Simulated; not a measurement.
# Co3Si8Ni: further runs on a relaxed guess, part 2 of 3

This session takes a relaxed cell of Co3Si8Ni and sets out to compute bands, density of states and charges, tighten the relaxation and compute its phonons.

DFT PBE, scalar-relativistic, plane waves, PAW. The steps go on from the part before.

### Step 4. A stricter relaxation, on the response runs' mesh and smearing

Input file input.yaml:

```yaml
crystal:
  lattice:
    - [5.3705819, 0.0, 0.0]
    - [0.0, 5.3705819, 0.0]
    - [0.0, 0.0, 5.3705819]
  atoms:
    - { symbol: Co, position: [0.5, 0.0, 0.5] }
    - { symbol: Co, position: [0.5, 0.5, 0.0] }
    - { symbol: Co, position: [0.0, 0.5, 0.5] }
    - { symbol: Si, position: [0.747857, 0.252143, 0.747857] }
    - { symbol: Si, position: [0.252143, 0.252143, 0.252143] }
    - { symbol: Si, position: [0.747857, 0.747857, 0.252143] }
    - { symbol: Si, position: [0.252143, 0.747857, 0.747857] }
    - { symbol: Si, position: [0.252143, 0.747857, 0.252143] }
    - { symbol: Si, position: [0.747857, 0.747857, 0.747857] }
    - { symbol: Si, position: [0.252143, 0.252143, 0.747857] }
    - { symbol: Si, position: [0.747857, 0.252143, 0.252143] }
    - { symbol: Ni, position: [0.0, 0.0, 0.0] }
basis:
  ecutwfc: 420
kpoints:
  mp_grid: { grid: [8, 8, 8] }
hamiltonian:
  xc: pbe
scf:
  occupations: { method: fermi_dirac, width: 0.15 }
output:
  forces: true
  stress: true
  eigenvalues: true
relax:
  adjacent_minimum: "off"
  f_tol: 0.001
  max_steps: 60
  cell: { stress_tol: 0.01 }
```

The run is started by

```
$ dft run input.yaml --threads 4 --pin off --max-ram 8192MiB --backend cpu --events-out ev --progress --plain --runs-dir out
```

Log:

```text
Warning: RAYON_NUM_THREADS=4 ignored (pool sized by the plan → 4); use --threads N
band count auto-derived: 64 (N_el = 101.0; filled up to band 51; 63 by the electrons, moments and atoms)
Engine: dft, aarch64-unknown-linux-gnu
Pseudopotentials: kind: paw
Pseudopotential: Co, paw, valence charge 17, recommended cutoff 420 eV (normal), Co.paw
Pseudopotential: Si, paw, valence charge 4, recommended cutoff 420 eV (normal), Si.paw
Pseudopotential: Ni, paw, valence charge 18, recommended cutoff 420 eV (normal), Ni.paw
Functional definition: PBE
  parameter kappa = 0.804
  parameter beta = 0.06672455060314922
  exchange = pbe_x(kappa = kappa, mu = beta*pi^2/3)
  correlation = pbe_c(beta = beta)
Crystal: 12 atoms, lattice volume = 154.904 Å³
Basis set: ecut = 420 eV, 2969 PW (Γ), exchange–correlation on 72×72×72 points (8 copies of the dense FFT grid, shifted against one another)
Bands: 64, of which v1, the nominal top of the filled ones, is band 51 counted from 1 (50 counted from 0)
Symmetry: 48 space group operations
Space group: Pm-3m (ITA 221), of the structure as read, at distance tolerance 5.4e-5 Å
k-points: 35 of 512
Non-local potential: Co, projectors of the file, l = 0: 3, l = 1: 2, l = 2: 3, l = 3: 1
Non-local potential: Si, projectors of the file, l = 0: 2, l = 1: 2, l = 2: 2
Non-local potential: Ni, projectors of the file, l = 0: 3, l = 1: 2, l = 2: 3, l = 3: 1
PAW form: soft (Blöchl's): semilocal exchange-correlation on the pseudo side does not see the compensation charge
PAW one-centre angular grid: Co, 590 points (default); XC on 64 Gauss nodes
PAW one-centre angular grid: Si, 110 points (default); XC on 64 Gauss nodes
PAW one-centre angular grid: Ni, 590 points (default); XC on 64 Gauss nodes
Initial density: superposition of atomic densities (neutral atoms: chi_scale 0, normalization atom), corrected by the library's trained network
Initial wavefunctions: pseudopotential atomic-orbital guess
Functional: x = pbe(κ = 0.804, μ = 0.2195149727645171), c = pbe(β = 0.06672455060314922)
SCF iter   1: F=—  HF=-26310.364807 eV  |F-HF|=—  |Δ(HF+E_count)|=         —  Δρ=7.07e-3  dr2=6.91e-2  ethr=1.77e-3  ⟨swp⟩=7.9  Hψ=9705  notcnv=0
preconditioner: auto → Kerker (q_TF=auto, 2.541 Å⁻¹)  [metal: Δε(μ)=0.053 eV  Ē_g=7.397 eV  σ=0.150 eV  W_gap=0.09  n_scr=32 (ndim 8)  ℏωp=24.8 eV  f_vac=0.003  D(μ)=3.42/eV (n_scr^D=18)]
SCF iter   2: F=—  HF=-26310.360307 eV  |F-HF|=—  |Δ(HF+E_count)|=   4.50e-3  Δρ=4.14e-3  dr2=2.84e-2  ethr=6.85e-5  ⟨swp⟩=1.5  Hψ=2705  notcnv=0
SCF iter   3: F=—  HF=-26310.358123 eV  |F-HF|=—  |Δ(HF+E_count)|=   2.18e-3  Δρ=2.63e-3  dr2=6.28e-3  ethr=2.82e-5  ⟨swp⟩=2.0  Hψ=2751  notcnv=0
SCF iter   4: F=—  HF=-26310.357799 eV  |F-HF|=—  |Δ(HF+E_count)|=   3.24e-4  Δρ=6.09e-4  dr2=4.77e-4  ethr=6.22e-6  ⟨swp⟩=1.9  Hψ=2439  notcnv=0
SCF iter   5: F=—  HF=-26310.357894 eV  |F-HF|=—  |Δ(HF+E_count)|=   9.53e-5  Δρ=2.12e-4  dr2=7.57e-5  ethr=4.73e-7  ⟨swp⟩=2.4  Hψ=3280  notcnv=0
SCF iter   6: F=—  HF=-26310.357683 eV  |F-HF|=—  |Δ(HF+E_count)|=   2.11e-4  Δρ=1.32e-4  dr2=2.21e-5  ethr=7.50e-8  ⟨swp⟩=2.0  Hψ=3362  notcnv=0
SCF iter   7: F=—  HF=-26310.357687 eV  |F-HF|=—  |Δ(HF+E_count)|=   3.82e-6  Δρ=2.59e-5  dr2=9.87e-7  ethr=2.19e-8  ⟨swp⟩=2.1  Hψ=2760  notcnv=0
SCF iter   8: F=-26310.357687 eV  HF=-26310.357687 eV  |F-HF|=2.73e-8  |Δ(HF+E_count)|=   3.30e-7  Δρ=7.35e-6  dr2=5.91e-8  ethr=9.90e-11  ⟨swp⟩=5.6  Hψ=9864  notcnv=0
SCF 1 converged in 8 iterations: F = -26310.357687 eV  dr2 = 5.91e-8
relax step   1: F+E_penalty+E_count = -26310.35768741 eV  Δ(F+E_penalty+E_count) = +0.000e0 eV  max|allowed force component| = 1.791e-3 eV/Å  Δτ_max = 0.0000 Å  P = +0.141 GPa  Ω = 154.904 Å³  (8 SCF iters, dr2 threshold 1.00e-7 eV, accepted)
Crystal: 12 atoms, lattice volume = 154.979 Å³
Initial density: handed on by an earlier stage of this run
Initial wavefunctions: those handed on with the density
iter 1 solved again at ethr=4.65e-9 eV; its pass at ethr=3.10e-3 eV (dr2=4.69e-6 eV) is discarded
SCF iter   1: F=—  HF=-26310.357959 eV  |F-HF|=—  |Δ(HF+E_count)|=         —  Δρ=6.03e-5  dr2=4.39e-6  ethr=4.65e-9  ⟨swp⟩=2.0  Hψ=9493  notcnv=0
preconditioner: auto → Kerker (q_TF=auto, 2.540 Å⁻¹)  [metal: Δε(μ)=0.050 eV  Ē_g=7.410 eV  σ=0.150 eV  W_gap=0.08  n_scr=32 (ndim 8)  ℏωp=24.8 eV  f_vac=0.000  D(μ)=3.40/eV (n_scr^D=18)]
SCF iter   2: F=—  HF=-26310.357707 eV  |F-HF|=—  |Δ(HF+E_count)|=   2.53e-4  Δρ=2.66e-5  dr2=1.50e-6  ethr=4.34e-9  ⟨swp⟩=2.1  Hψ=3214  notcnv=0
SCF iter   3: F=—  HF=-26310.357706 eV  |F-HF|=—  |Δ(HF+E_count)|=   1.44e-7  Δρ=1.30e-5  dr2=4.35e-7  ethr=1.48e-9  ⟨swp⟩=1.0  Hψ=2240  notcnv=0
SCF iter   4: F=—  HF=-26310.357706 eV  |F-HF|=—  |Δ(HF+E_count)|=   4.67e-9  Δρ=6.22e-6  dr2=5.58e-8  ethr=4.31e-10  ⟨swp⟩=2.6  Hψ=3974  notcnv=0
iter 5 did not close the SCF: its close was put off for the readings that it lacked (scf_convergence_deferred on its scf_iter line)
SCF iter   5: F=-26310.357706 eV  HF=-26310.357706 eV  |F-HF|=1.52e-9  |Δ(HF+E_count)|=   9.26e-9  Δρ=2.26e-6  dr2=8.40e-9  ethr=5.53e-11  ⟨swp⟩=2.1  Hψ=3109  notcnv=0
SCF iter   6: F=-26310.357706 eV  HF=-26310.357706 eV  |F-HF|=2.04e-10  |Δ(HF+E_count)|=   3.53e-9  Δρ=8.66e-7  dr2=9.14e-10  ethr=8.32e-12  ⟨swp⟩=2.0  Hψ=6806  notcnv=0
SCF 2 converged in 6 iterations: F = -26310.357706 eV  dr2 = 9.14e-10
relax step   2: F+E_penalty+E_count = -26310.35770649 eV  Δ(F+E_penalty+E_count) = -1.907e-5 eV  max|allowed force component| = 8.368e-4 eV/Å  Δτ_max = 0.0001 Å  P = +0.059 GPa  Ω = 154.979 Å³  energy of the carried Pulay correction = -2.986e-5 eV  (6 SCF iters, dr2 threshold 4.98e-8 eV, accepted)
Crystal: 12 atoms, lattice volume = 155.033 Å³
iter 1 solved again at ethr=2.55e-9 eV; its pass at ethr=3.10e-3 eV (dr2=2.58e-6 eV) is discarded
SCF iter   1: F=—  HF=-26310.357948 eV  |F-HF|=—  |Δ(HF+E_count)|=         —  Δρ=4.85e-5  dr2=2.50e-6  ethr=2.55e-9  ⟨swp⟩=2.0  Hψ=9490  notcnv=0
preconditioner: auto → Kerker (q_TF=auto, 2.540 Å⁻¹)  [metal: Δε(μ)=0.049 eV  Ē_g=7.408 eV  σ=0.150 eV  W_gap=0.08  n_scr=32 (ndim 8)  ℏωp=24.8 eV  f_vac=0.000  D(μ)=3.40/eV (n_scr^D=18)]
SCF iter   2: F=—  HF=-26310.357695 eV  |F-HF|=—  |Δ(HF+E_count)|=   2.52e-4  Δρ=1.96e-5  dr2=7.30e-7  ethr=2.48e-9  ⟨swp⟩=2.0  Hψ=3397  notcnv=0
SCF iter   3: F=—  HF=-26310.357695 eV  |F-HF|=—  |Δ(HF+E_count)|=   8.50e-8  Δρ=1.01e-5  dr2=2.55e-7  ethr=7.23e-10  ⟨swp⟩=1.0  Hψ=2240  notcnv=0
SCF iter   4: F=—  HF=-26310.357695 eV  |F-HF|=—  |Δ(HF+E_count)|=   2.04e-8  Δρ=4.28e-6  dr2=3.05e-8  ethr=2.53e-10  ⟨swp⟩=2.1  Hψ=3457  notcnv=0
iter 5 did not close the SCF: its close was put off for the readings that it lacked (scf_convergence_deferred on its scf_iter line)
SCF iter   5: F=-26310.357695 eV  HF=-26310.357695 eV  |F-HF|=7.93e-10  |Δ(HF+E_count)|=   4.61e-9  Δρ=1.56e-6  dr2=3.81e-9  ethr=3.02e-11  ⟨swp⟩=2.0  Hψ=2998  notcnv=0
SCF iter   6: F=-26310.357695 eV  HF=-26310.357695 eV  |F-HF|=4.40e-10  |Δ(HF+E_count)|=   1.72e-9  Δρ=8.18e-7  dr2=7.68e-10  ethr=3.77e-12  ⟨swp⟩=2.9  Hψ=7290  notcnv=0
SCF 3 converged in 6 iterations: F = -26310.357695 eV  dr2 = 7.68e-10
relax step   3: F+E_penalty+E_count = -26310.35769538 eV  Δ(F+E_penalty+E_count) = +1.111e-5 eV  max|allowed force component| = 1.511e-5 eV/Å  Δτ_max = 0.0001 Å  P = -0.000 GPa  Ω = 155.033 Å³  energy of the carried Pulay correction = -5.157e-5 eV  (6 SCF iters, dr2 threshold 8.79e-9 eV, accepted)
Initial wavefunctions: pseudopotential atomic-orbital guess (no wavefunctions were taken with the density)
iter 1 solved again at ethr=4.92e-6 eV; its pass at ethr=3.10e-3 eV (dr2=4.97e-3 eV) is discarded
SCF iter   1: F=—  HF=-26310.358006 eV  |F-HF|=—  |Δ(HF+E_count)|=         —  Δρ=5.52e-6  dr2=3.73e-8  ethr=4.92e-6  ⟨swp⟩=2.7  Hψ=14109  notcnv=0
eigensolver tolerance schedule: the retry pair's looser diagonalisation over-reported the residual by 133253.26 of it (diagonalisation noise at an unbounded share of the residual, at the tolerance the schedule requests for it); recorded, not acted on — ethr = c·dr2/N_el stays at c = 1.0e-1
SCF iter   2: F=—  HF=-26310.357753 eV  |F-HF|=—  |Δ(HF+E_count)|=   2.53e-4  Δρ=4.34e-6  dr2=1.68e-8  ethr=3.70e-11  ⟨swp⟩=4.0  Hψ=6954  notcnv=0
SCF iter   3: F=—  HF=-26310.357753 eV  |F-HF|=—  |Δ(HF+E_count)|=  4.51e-10  Δρ=1.60e-6  dr2=2.76e-9  ethr=1.66e-11  ⟨swp⟩=1.0  Hψ=2240  notcnv=0
SCF iter   4: F=—  HF=-26310.357753 eV  |F-HF|=—  |Δ(HF+E_count)|=  2.51e-10  Δρ=3.93e-7  dr2=2.37e-10  ethr=2.73e-12  ⟨swp⟩=1.0  Hψ=2241  notcnv=0
SCF iter   5: F=—  HF=-26310.357753 eV  |F-HF|=—  |Δ(HF+E_count)|=  3.64e-12  Δρ=1.92e-7  dr2=5.67e-11  ethr=1.00e-12  ⟨swp⟩=1.0  Hψ=2240  notcnv=0
SCF iter   6: F=—  HF=-26310.357753 eV  |F-HF|=—  |Δ(HF+E_count)|=    0.00e0  Δρ=1.40e-7  dr2=2.36e-11  ethr=1.00e-12  ⟨swp⟩=1.0  Hψ=2240  notcnv=0
iter 7 did not close the SCF: its close was put off for the readings that it lacked (scf_convergence_deferred on its scf_iter line)
SCF iter   7: F=-26310.357753 eV  HF=-26310.357753 eV  |F-HF|=0.00e0  |Δ(HF+E_count)|=    0.00e0  Δρ=3.69e-8  dr2=1.38e-12  ethr=1.00e-12  ⟨swp⟩=1.0  Hψ=2240  notcnv=0
iter 8 did not close the SCF: its close was put off for the readings that it lacked (scf_convergence_deferred on its scf_iter line)
SCF iter   8: F=-26310.357753 eV  HF=-26310.357753 eV  |F-HF|=0.00e0  |Δ(HF+E_count)|=  7.28e-12  Δρ=1.80e-8  dr2=6.18e-13  ethr=1.00e-12  ⟨swp⟩=1.0  Hψ=2240  notcnv=0
iter 9 did not close the SCF: its close was put off for the readings that it lacked (scf_convergence_deferred on its scf_iter line)
SCF iter   9: F=-26310.357753 eV  HF=-26310.357753 eV  |F-HF|=1.09e-11  |Δ(HF+E_count)|=  1.09e-11  Δρ=1.12e-8  dr2=1.61e-13  ethr=1.00e-12  ⟨swp⟩=1.0  Hψ=2240  notcnv=0
iter 10 did not close the SCF: its close was put off for the readings that it lacked (scf_convergence_deferred on its scf_iter line)
SCF iter  10: F=-26310.357753 eV  HF=-26310.357753 eV  |F-HF|=0.00e0  |Δ(HF+E_count)|=  1.09e-11  Δρ=1.31e-9  dr2=2.81e-15  ethr=1.00e-12  ⟨swp⟩=1.0  Hψ=2240  notcnv=0
SCF iter  11: F=-26310.357753 eV  HF=-26310.357753 eV  |F-HF|=7.28e-12  |Δ(HF+E_count)|=    0.00e0  Δρ=5.85e-10  dr2=5.73e-16  ethr=1.00e-12  ⟨swp⟩=3.1  Hψ=6445  notcnv=0
SCF 4 converged in 11 iterations: F = -26310.357753 eV  dr2 = 5.73e-16
relax step   4: F+E_penalty+E_count = -26310.35775343 eV  Δ(F+E_penalty+E_count) = -5.805e-5 eV  max|allowed force component| = 1.307e-5 eV/Å  Δτ_max = 0.0000 Å  P = +0.000 GPa  Ω = 155.033 Å³  stress off target by 2.64e-4 GPa  SCF on the basis re-selected at this cell (its energy is not comparable with the rows above)  (11 SCF iters)
basis re-selected at this cell: Δ(F+E_penalty+E_count) = -5.805e-5 eV, ΔP = +0.000 GPa vs the last step (what re-selecting the basis moved, of the pressure what is left beyond the Pulay correction that the steps carried, after the strain that the cell walked since its last selection, with what the two solves' SCF thresholds leave and, on support functions, any second-order correction that the steps lacked; it is no measure of the basis error at this ecutwfc). This SCF's stress stands 2.64e-4 GPa from its target on what of the cell is left free (relax.cell.stress_tol is 1.00e-2 GPa) and its largest allowed force component is 1.31e-5 eV/Å (relax.f_tol is 1.00e-3 eV/Å): within both
SCF converged after 11 iterations
Free energy (F): -26310.357753 eV
Harris-Foulkes:  -26310.357753 eV  (|F-HF|=7.28e-12)
Internal energy: -26310.103129 eV  (E = F + TS)
E sigma→0 (E₀):  -26310.230441 eV
Entropy (-TS):   -0.254624 eV (-21.219 meV/atom)
Fermi energy:    12.899753 eV
--- Per-component energies (eV) ---
  E_band       = -1200.673124
  E_kinetic    = 2012.137332
  E_local      = -17200.652526  (includes V_loc(G=0)·N_el)
  E_nonlocal   = 2181.406885
  E_hartree    = 7470.118311
  E_xc         = -1021.352957
  E_vxc        = -1124.032133  (∫ρ·V_xc dr)
  E_paw        = -10274.758000  (= ΣΔE_a)
  E_vpaw       = -2009.770467  (= ΣTr[D̂ρ^β])
  E_aug_tail   = 0.001164  (compensation charges beyond the density's cutoff)
  E_ewald      = -9477.003339
  E_smearing   = -0.254624  (= −TS)
  E_closure    = 0.000000  (closes the sum)
  Σ components = -26310.357753   (vs F -26310.357753, Δ=0.00e0)
--- Forces (eV/Å), atoms counted from 1 ---
  atom   1  Co    -0.00000000    -0.00000000     0.00000000
  atom   2  Co    -0.00000000     0.00000000     0.00000000
  atom   3  Co     0.00000000    -0.00000000     0.00000000
  atom   4  Si    -0.00001307     0.00001307    -0.00001307
  atom   5  Si     0.00001307     0.00001307     0.00001307
  atom   6  Si    -0.00001307    -0.00001307     0.00001307
  atom   7  Si     0.00001307    -0.00001307    -0.00001307
  atom   8  Si     0.00001307    -0.00001307     0.00001307
  atom   9  Si    -0.00001307    -0.00001307    -0.00001307
  atom  10  Si     0.00001307     0.00001307    -0.00001307
  atom  11  Si    -0.00001307     0.00001307     0.00001307
  atom  12  Ni     0.00000000     0.00000000     0.00000000
  max |Σ_I F_I| component: 7.95e-18 eV/Å
--- Stress (GPa, compression-positive) ---
        0.000264       0.000000      -0.000000
        0.000000       0.000264      -0.000000
       -0.000000      -0.000000       0.000264
  P = ⅓ Tr σ = 0.0003 GPa (0.003 kbar)
--- Band table (eV; the first three rows and the last of 35) ---
  k-point 0: bands = ["-91.1568", "-82.0018", "-82.0017", "-82.0017", "-51.5551", "-51.5551", "-51.5551", "-45.3214", "-45.3214", "-45.3214", "-45.3111", "-45.3111", "-45.3111", "-45.3109", "-45.3109", "-45.3109", "-0.3596", "3.6905", "3.6905", "3.6905", "5.4172", "5.6002", "5.6002", "6.2843", "6.2843", "6.2843", "8.5551", "8.5551", "8.5551", "9.0102", "9.0102", "9.0102", "9.1219", "9.1219", "9.1219", "10.1565", "10.1565", "10.3491", "10.3491", "10.3491", "10.7456", "10.7934", "10.7934", "10.7934", "10.8719", "10.8719", "11.2128", "11.2128", "11.4464", "13.4151", "14.0358", "14.0358", "14.0358", "15.4774", "15.5245", "15.5245", "15.9677", "15.9677", "15.9677", "16.0797", "16.0797", "16.0797", "18.3624", "18.3624"]
  k-point 1: bands = ["-91.1568", "-82.0018", "-82.0018", "-82.0018", "-51.5551", "-51.5551", "-51.5551", "-45.3214", "-45.3214", "-45.3214", "-45.3112", "-45.3111", "-45.3111", "-45.3109", "-45.3109", "-45.3109", "-0.2810", "3.1866", "3.7514", "3.7514", "5.5433", "5.6743", "6.0842", "6.0842", "6.1475", "6.3449", "8.4199", "8.5540", "8.5540", "8.6558", "8.7490", "9.0003", "9.0003", "9.2665", "9.2665", "10.1602", "10.2776", "10.3429", "10.4130", "10.4130", "10.7938", "10.8612", "10.8612", "10.8679", "10.9403", "11.0076", "11.2108", "11.3212", "11.4719", "13.4845", "14.0451", "14.1404", "14.1404", "14.9402", "14.9402", "15.5195", "15.6917", "15.7474", "15.7825", "16.1494", "17.2330", "17.2330", "17.6308", "18.4566"]
  k-point 2: bands = ["-91.1568", "-82.0018", "-82.0018", "-82.0018", "-51.5551", "-51.5551", "-51.5551", "-45.3214", "-45.3214", "-45.3214", "-45.3112", "-45.3111", "-45.3111", "-45.3110", "-45.3110", "-45.3109", "-0.0459", "2.3488", "3.9326", "3.9326", "5.6280", "5.6280", "5.7719", "5.8950", "6.5241", "7.2390", "7.9743", "8.0677", "8.0736", "8.5576", "8.5576", "8.9044", "8.9044", "9.6377", "9.6377", "10.1079", "10.3319", "10.3832", "10.4890", "10.4890", "10.7947", "10.8749", "11.1321", "11.1321", "11.1422", "11.1453", "11.2503", "11.5921", "11.6739", "13.6131", "13.8874", "13.8874", "14.0700", "14.5874", "14.5874", "14.8216", "15.5732", "16.3097", "16.4135", "16.7066", "16.7450", "18.4502", "18.4502", "18.8153"]
  k-point 34: bands = ["-91.1568", "-82.0018", "-82.0018", "-82.0018", "-51.5551", "-51.5551", "-51.5551", "-45.3227", "-45.3207", "-45.3207", "-45.3117", "-45.3117", "-45.3117", "-45.3104", "-45.3104", "-45.3104", "2.9288", "2.9313", "2.9313", "2.9313", "3.3814", "3.5443", "3.5443", "3.5443", "8.8782", "8.8782", "8.8782", "9.0331", "9.0331", "9.1591", "9.1591", "9.1591", "10.3121", "10.3121", "10.3121", "10.5263", "10.5453", "10.5453", "10.9618", "10.9618", "10.9618", "11.1456", "11.1456", "11.1456", "12.1300", "12.1300", "12.1538", "12.1538", "12.1538", "12.3415", "12.3415", "12.3415", "15.2037", "15.4726", "15.4726", "15.4726", "15.8078", "15.8078", "15.8078", "15.9063", "15.9063", "16.1378", "16.1378", "16.1378"]
--- Relaxed structure (3 steps of the walk, 3 accepted, 1 SCFs on fresh bases) ---
  F+E_penalty+E_count = -26310.35775343 eV   max|allowed force component| = 1.307e-5 eV/Å   (the final SCF, on the basis selected at the relaxed cell)
  cell:  # Å, volume = 155.0326 Å³
    - [5.3720624335806, -1.6048730498188986e-34, 7.222237291452136e-35]
    - [-1.6851201308350333e-34, 5.3720624335806, 0.0]
    - [7.222237291452136e-35, 0.0, 5.3720624335806]
  atoms:
    - { symbol: Co, position: [0.5, -4.205791044749663e-22, 0.5] }
    - { symbol: Co, position: [0.5, 0.5, -6.308686567124513e-22] }
    - { symbol: Co, position: [-6.30868656712452e-22, 0.5, 0.5] }
    - { symbol: Si, position: [0.747830527492209, 0.2521694725077912, 0.747830527492209] }
    - { symbol: Si, position: [0.2521694725077912, 0.2521694725077912, 0.2521694725077912] }
    - { symbol: Si, position: [0.747830527492209, 0.747830527492209, 0.2521694725077912] }
    - { symbol: Si, position: [0.2521694725077912, 0.747830527492209, 0.747830527492209] }
    - { symbol: Si, position: [0.2521694725077912, 0.747830527492209, 0.2521694725077912] }
    - { symbol: Si, position: [0.747830527492209, 0.747830527492209, 0.747830527492209] }
    - { symbol: Si, position: [0.2521694725077912, 0.2521694725077912, 0.747830527492209] }
    - { symbol: Si, position: [0.747830527492209, 0.2521694725077912, 0.2521694725077912] }
    - { symbol: Ni, position: [-6.30868656712447e-22, -4.205791044749668e-22, -6.308686567124502e-22] }
```

Wall time 30 s (4 threads of Arm Neoverse V1, shared host); peak memory 0.74 GiB.

The steps of the relaxation:

| step | energy from step 1 (eV/cell) | largest force component (eV/Å) | pressure (GPa) | volume (Å³) |
| --- | --- | --- | --- | --- |
| 1 | 0.0000 | 0.0018 | 0.14 | 154.90 |
| 2 | 0.0000 | 0.0008 | 0.06 | 154.98 |
| 3 | 0.0000 | 0.0000 | 0.00 | 155.03 |
| 4 | -0.0001 | 0.0000 | 0.00 | 155.03 |

Step 1 is the start. Step 4 repeats the geometry before it on a plane-wave basis chosen anew for that cell, so its energy need not be comparable with the rows above.

|  | before | after | change |
| --- | --- | --- | --- |
| a (Å) | 5.371 | 5.372 | 0.0 % |
| b (Å) | 5.371 | 5.372 | 0.0 % |
| c (Å) | 5.371 | 5.372 | 0.0 % |
| volume (Å³/atom) | 12.91 | 12.92 | +0.1 % |
| shortest distance (Å) | 2.319 | 2.320 | 0.0 % |
| space group (0.01 Å) | Pm-3m | Pm-3m | same |

The run keeps the 48 symmetry operations of the start, so it could not have lowered the symmetry.

### Step 5. Variant: scf.algorithm direct_min

Changes to input.yaml since step 4:

```diff
@@ -26,6 +26,7 @@
   occupations: { method: fermi_dirac, width: 0.15 }
+  algorithm: direct_min
 output:
   forces: true
+  eigenvalues: true
   stress: true
-  eigenvalues: true
 relax:
```

The run is started by

```
$ dft run input.yaml --threads 4 --pin off --max-ram 8192MiB --backend cpu --events-out ev --progress --plain --runs-dir out
```

Log, cut to the lines that bear on the results:

```text
Warning: RAYON_NUM_THREADS=4 ignored (pool sized by the plan → 4); use --threads N
band count auto-derived: 64 (N_el = 101.0; filled up to band 51; 63 by the electrons, moments and atoms)
[...]
[... 3 set-up lines as earlier in the session ...]
[...]
    - { symbol: Si, position: [0.2521692616035266, 0.7478307383964733, 0.7478307383964733] }
    - { symbol: Si, position: [0.2521692616035266, 0.7478307383964733, 0.2521692616035266] }
    - { symbol: Si, position: [0.7478307383964733, 0.7478307383964733, 0.7478307383964733] }
    - { symbol: Si, position: [0.2521692616035266, 0.2521692616035266, 0.7478307383964733] }
    - { symbol: Si, position: [0.7478307383964733, 0.2521692616035266, 0.2521692616035266] }
    - { symbol: Ni, position: [-2.1028955223748324e-22, 1.6823164178998686e-21, 1.2617373134249003e-21] }
```

It took 95 s on 4 threads of Arm Neoverse V1, shared host; peak memory 1.3 GiB.

```
    run     ending  energy change  pressure (GPa)  gap (eV)  force (eV/Å)  cycles  time
 step 4  converged              0             0.0      0.00          0.00      31  30 s
variant  converged   0.0 meV/atom             0.0      0.00          0.00      19  95 s
```

With the changed solver the energy agrees within 0.5 meV/atom. Cost: 19 SCF cycles against 31, 95 s against 30 s.

(Continued in part 3 of 3.)
